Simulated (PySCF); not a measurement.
# C₆H₅NOS: runs on many settings

Aim: see how C₆H₅NOS (`C#Cc1cc(OC)sn1`) answers to the choice of functional, basis, grid and SCF options, and what happens with inputs that are wrong on purpose.

Programs: PySCF 2.14.0, with density-fitted response routines of our own. Each step states its level of theory. These are calculated values for one molecule, in the gas phase or a continuum, unless marked as measured. Atoms are numbered from 0 throughout.

## 1. The starting structure

14 atoms, charge 0, multiplicity 1; geometry from: GFN2-xTB.

Bonds of the start (Å): C0–C1 1.20, C1–C2 1.41, C2–C3 1.42, C3–C4 1.37, C4–O5 1.34, O5–C6 1.41, C4–S7 1.74, S7–N8 1.63, N8–C2 1.31, C0–H9 1.05, C3–H10 1.07, C6–H11 1.09, C6–H12 1.09, C6–H13 1.09.

## 2. Shielding tensors: PBE0/pcseg-1

The job: settings as JSON, then the geometry in Å.

```
{"job": {"kind": "nmr", "xc": "PBE0", "basis": "pcseg-1", "pop": false, "scf": {"aux": "def2-universal-jfit", "max_cycle": 51}}, "charge": 0, "multiplicity": 1}
C      3.669096     0.919080     0.359283
C      2.668250     0.262114     0.449682
C      1.471344    -0.479036     0.544082
C      0.187225     0.078947     0.302156
C     -0.768839    -0.882734     0.470459
O     -2.105813    -0.849229     0.355821
C     -2.673628     0.391900    -0.009720
S     -0.008367    -2.383099     0.911091
N      1.493694    -1.751663     0.868589
H      4.549073     1.485316     0.285557
H      0.023369     1.103752     0.028312
H     -2.309682     0.717791    -0.988487
H     -2.448758     1.161507     0.734555
H     -3.747641     0.224881    -0.053520
```

Method: GIAO PBE0/pcseg-1 NMR shielding, non-relativistic, gas phase.

Command:

```console
$ OMP_NUM_THREADS=1 python probes_run.py task.json out
```

This one command runs all jobs of the session in turn.

Output:

```text
final grid: 128056 points
cycle   1  E = -758.4377246808  dE =  1.816e+00  |g| = 5.333e-01  |ddm| = 4.701e+00
cycle   2  E = -758.3908181573  dE =  4.691e-02  |g| = 7.223e-01  |ddm| = 1.476e+00
cycle   3  E = -758.4977556636  dE = -1.069e-01  |g| = 1.261e-01  |ddm| = 8.670e-01
cycle   4  E = -758.5003707825  dE = -2.615e-03  |g| = 6.843e-02  |ddm| = 1.896e-01
cycle   5  E = -758.5014745203  dE = -1.104e-03  |g| = 1.927e-02  |ddm| = 1.009e-01
cycle   6  E = -758.5015538532  dE = -7.933e-05  |g| = 5.894e-03  |ddm| = 2.174e-02
cycle   7  E = -758.5015602261  dE = -6.373e-06  |g| = 3.035e-03  |ddm| = 8.683e-03
cycle   8  E = -758.5015625065  dE = -2.280e-06  |g| = 6.037e-04  |ddm| = 3.465e-03
cycle   9  E = -758.5015625960  dE = -8.952e-08  |g| = 1.530e-04  |ddm| = 8.070e-04
cycle  10  E = -758.5015626014  dE = -5.413e-09  |g| = 6.651e-05  |ddm| = 2.355e-04
cycle  11  E = -758.5015626025  dE = -1.056e-09  |g| = 2.379e-05  |ddm| = 1.059e-04
cycle  12  E = -758.5015626026  dE = -1.164e-10  |g| = 9.652e-06  |ddm| = 4.073e-05
converged SCF energy = -758.5015626026

GIAO shielding tensors (ppm)
atom      isotropic    diamagn.    paramagn.     s11        s22        s33       span
  0 C      115.910     269.048    -153.138     57.138     70.677    219.914    162.776
  1 C      116.422     237.970    -121.547     23.259     29.720    296.288    273.029
  2 C       45.149     258.201    -213.051    -29.153     42.723    121.879    151.032
  3 C       88.603     258.053    -169.450     28.516     74.229    163.065    134.549
  4 C       -1.128     257.302    -258.430    -67.297    -13.374     77.286    144.583
  5 O      235.936     396.825    -160.888    128.655    247.223    331.931    203.276
  6 C      135.973     245.784    -109.811    107.290    110.129    190.501     83.211
  7 S      150.282    1058.604    -908.322    -12.686    209.398    254.134    266.820
  8 N      -33.523     320.958    -354.481   -274.951    -51.496    225.877    500.828
  9 H       29.203      34.152      -4.949     24.733     25.466     37.410     12.677
 10 H       25.401      33.750      -8.349     21.993     24.685     29.524      7.531
 11 H       27.986      30.178      -2.192     24.744     25.767     33.448      8.704
 12 H       27.980      29.502      -1.522     24.730     25.765     33.444      8.715
 13 H       27.389      27.302       0.087     22.924     25.859     33.385     10.461
```

Run time: 35 s. Hardware: 1 thread of Intel Xeon Platinum 8259CL at 2.50GHz, shared host; peak memory 0.63 GiB.

The run ended normally, but its values are not to be used for the molecule: the fitting basis def2-universal-jfit is not made for Coulomb and exchange fitting here.

## 3. Ultraviolet spectrum: KT3/6-31++G**

Same as in step 2 but for these lines:

```diff
@@ -1,2 +1,2 @@
-{"job": {"kind": "nmr", "xc": "PBE0", "basis": "pcseg-1", "pop": false, "scf": {"aux": "def2-universal-jfit", "max_cycle": 51}}, "charge": 0, "multiplicity": 1}
+{"job": {"kind": "uv", "xc": "KT3", "basis": "6-31++G**", "nstates": 3, "ntriplets": 5, "tda": true, "scf": {"guess": "sap"}}, "charge": 0, "multiplicity": 1}
 C      3.669096     0.919080     0.359283
```

Level: TDA KT3/6-31++G**, vertical, gas phase, core orbitals frozen in the response.

Output:

```text
final grid: 128056 points
cycle   1  E = -722.9714664166  dE =  4.115e+01  |g| = 8.975e+00  |ddm| = 1.248e+04
cycle   2  E = -679.3438723031  dE =  4.363e+01  |g| = 1.466e+01  |ddm| = 1.231e+04
cycle   3  E = -747.2110597738  dE = -6.787e+01  |g| = 7.284e+00  |ddm| = 4.686e+02
cycle   4  E = -754.8160949735  dE = -7.605e+00  |g| = 6.824e+00  |ddm| = 1.020e+02
cycle   5  E = -765.7710226155  dE = -1.095e+01  |g| = 2.812e+00  |ddm| = 1.120e+02
cycle   6  E = -759.1591292081  dE =  6.612e+00  |g| = 4.604e+00  |ddm| = 2.985e+01
cycle   7  E = -767.9628112680  dE = -8.804e+00  |g| = 8.231e-01  |ddm| = 1.838e+01
cycle   8  E = -767.9770411720  dE = -1.423e-02  |g| = 8.463e-01  |ddm| = 6.815e+00
cycle   9  E = -768.1256189113  dE = -1.486e-01  |g| = 3.209e-01  |ddm| = 4.748e+00
cycle  10  E = -768.1452461436  dE = -1.963e-02  |g| = 1.662e-01  |ddm| = 1.540e+00
cycle  11  E = -768.1532830196  dE = -8.037e-03  |g| = 5.921e-02  |ddm| = 1.118e+00
cycle  12  E = -768.1539440404  dE = -6.610e-04  |g| = 3.146e-02  |ddm| = 2.628e-01
cycle  13  E = -768.1541597846  dE = -2.157e-04  |g| = 1.280e-02  |ddm| = 1.375e-01
cycle  14  E = -768.1542012033  dE = -4.142e-05  |g| = 3.700e-03  |ddm| = 6.298e-02
cycle  15  E = -768.1542046677  dE = -3.464e-06  |g| = 6.145e-04  |ddm| = 2.365e-02
cycle  16  E = -768.1542047174  dE = -4.967e-08  |g| = 5.358e-04  |ddm| = 6.012e-03
cycle  17  E = -768.1542047929  dE = -7.546e-08  |g| = 1.254e-04  |ddm| = 2.746e-03
cycle  18  E = -768.1542047901  dE =  2.757e-09  |g| = 1.627e-04  |ddm| = 6.913e-04
cycle  19  E = -768.1542047968  dE = -6.662e-09  |g| = 1.118e-05  |ddm| = 6.784e-04
cycle  20  E = -768.1542047968  dE = -3.320e-11  |g| = 3.474e-06  |ddm| = 1.223e-04
converged SCF energy = -768.1542047968

Static polarisability (au): isotropic 101.061, principal 57.340 96.977 148.868

Singlet excitations
state   eV       nm        f      main configurations
  1   4.6705    265.5   0.00000   H->L+1 0.99
  2   4.8306    256.7   0.05420   H-1->L 0.58, H->L 0.24, H->L+3 0.12
  3   4.9732    249.3   0.01157   H->L+2 1.00

Triplet excitations (Tamm-Dancoff, eV): 3.3058 4.0727 4.4224 4.7319 4.9017
```

Wall time 95 s (1 thread of Intel Xeon Platinum 8259CL at 2.50GHz, shared host); peak memory 0.7 GiB.

Frontier orbitals and where they lie:

| orbital | eV | atoms |
| --- | --- | --- |
| HOMO−3 | -7.17 | N8 48 %, C1 18 %, C0 17 % |
| HOMO−2 | -6.98 | C0 32 %, C1 28 %, N8 22 % |
| HOMO−1 | -6.35 | C3 39 %, S7 14 %, C0 13 % |
| HOMO | -5.85 | N8 22 %, S7 20 %, C0 14 % |
| LUMO | -1.96 | N8 26 %, C0 18 %, C2 16 % |
| LUMO+1 | -1.25 | S7 44 %, N8 13 %, C4 11 % |
| LUMO+2 | -0.88 | H12 20 %, H11 20 %, H13 18 % |

With each of the 3 states as a Gaussian band of 0.4 eV half-width at 1/e, the curve within the window shown has maxima at 255 nm (ε 2,600) L/(mol cm). Beyond the last state computed it falls off for lack of states. The curve at chosen wavelengths:

```
 nm  ε (L/mol/cm)
235           912
238          1239
241          1589
243          1820
246          2136
249          2388
252          2553
254          2606
257          2600
260          2497
263          2316
265          2162
268          1900
271          1622
274          1347
276          1173
279           934
282           727
285           554
287           457
290           337
293           245
296           175
298           138
301            96
304            66
```

Leading natural transition orbitals of singlet state 2: the hole lies on C3 29 %; O5 29 %; C4 15 %; the particle on N8 22 %; C0, C2 about 17 % each; S7 13 %.

Leading natural transition orbitals of singlet state 1: the hole lies on N8 22 %; S7 19 %; O5 14 %; the particle on S7 42 %; N8 13 %; O5 9 %.

Ground-state properties from the same run:

| property | computed |
| --- | --- |
| dipole moment (D) | 3.98 |
| polarisability (Å³) | 14.98 |
| HOMO–LUMO gap (eV) | 3.89 |
| −ε(HOMO) (eV) | 5.85 |

Orbitals, density, ELF and potential are computed afterwards from the orbital file.

Frontier orbitals at KT3/6-31++G**, with the share of their density that lies nearest to each atom:

| orbital | energy (eV) | lies on |
| --- | --- | --- |
| HOMO | -5.85 | N8 22 %; S7 20 %; O5 13 % |
| LUMO | -1.96 | N8 25 %; S7 17 %; C0, C2 about 15 % each |

ELF in a plane through or near 12 of the atoms.

Values, 10 rows by 14 columns:
```
0.00 0.00 0.00 0.00 0.00 0.00 0.00 0.00 0.00 0.00 0.00 0.00 0.00 0.00
0.00 0.00 0.00 0.00 0.00 0.01 0.10 0.69 0.15 0.00 0.00 0.00 0.00 0.00
0.00 0.00 0.00 0.00 0.33 0.83 0.46 0.13 0.45 0.00 0.00 0.00 0.00 0.00
0.00 0.00 0.00 0.00 0.08 0.59 0.78 0.45 0.17 0.64 0.15 0.00 0.00 0.00
0.00 0.00 0.07 0.49 0.53 0.30 0.53 0.63 0.85 0.38 0.05 0.07 0.00 0.00
0.00 0.00 0.37 0.65 0.36 0.75 0.70 0.28 0.07 0.38 0.98 0.99 0.00 0.00
0.00 0.02 1.00 0.90 0.76 0.16 0.75 1.00 0.06 0.56 0.32 0.45 0.00 0.00
0.00 0.00 0.45 0.22 0.21 0.01 0.06 0.28 0.00 0.03 0.00 0.00 0.00 0.00
0.00 0.00 0.00 0.00 0.00 0.00 0.00 0.00 0.00 0.00 0.00 0.00 0.00 0.00
0.00 0.00 0.00 0.00 0.00 0.00 0.00 0.00 0.00 0.00 0.00 0.00 0.00 0.00
```
The map spans 14.4 Å across and 10.1 Å up, centred on the molecule. Atoms in the plane (x, y in Å): C0 (-3.7, -0.8), C1 (-2.7, -0.1), C2 (-1.5, 0.6), C3 (-0.2, -0.1), C4 (0.8, 0.9), O5 (2.1, 0.8), C6 (2.7, -0.5), S7 (0.1, 2.5), N8 (-1.4, 1.9), H9 (-4.6, -1.3), H10 (-0.1, -1.1), H13 (3.7, -0.4).

On the surface of density 0.002 e/bohr³ the electrostatic potential runs from -1.62 V near N8 to 1.51 V near H9.

(Continued in part 2 of 2.)
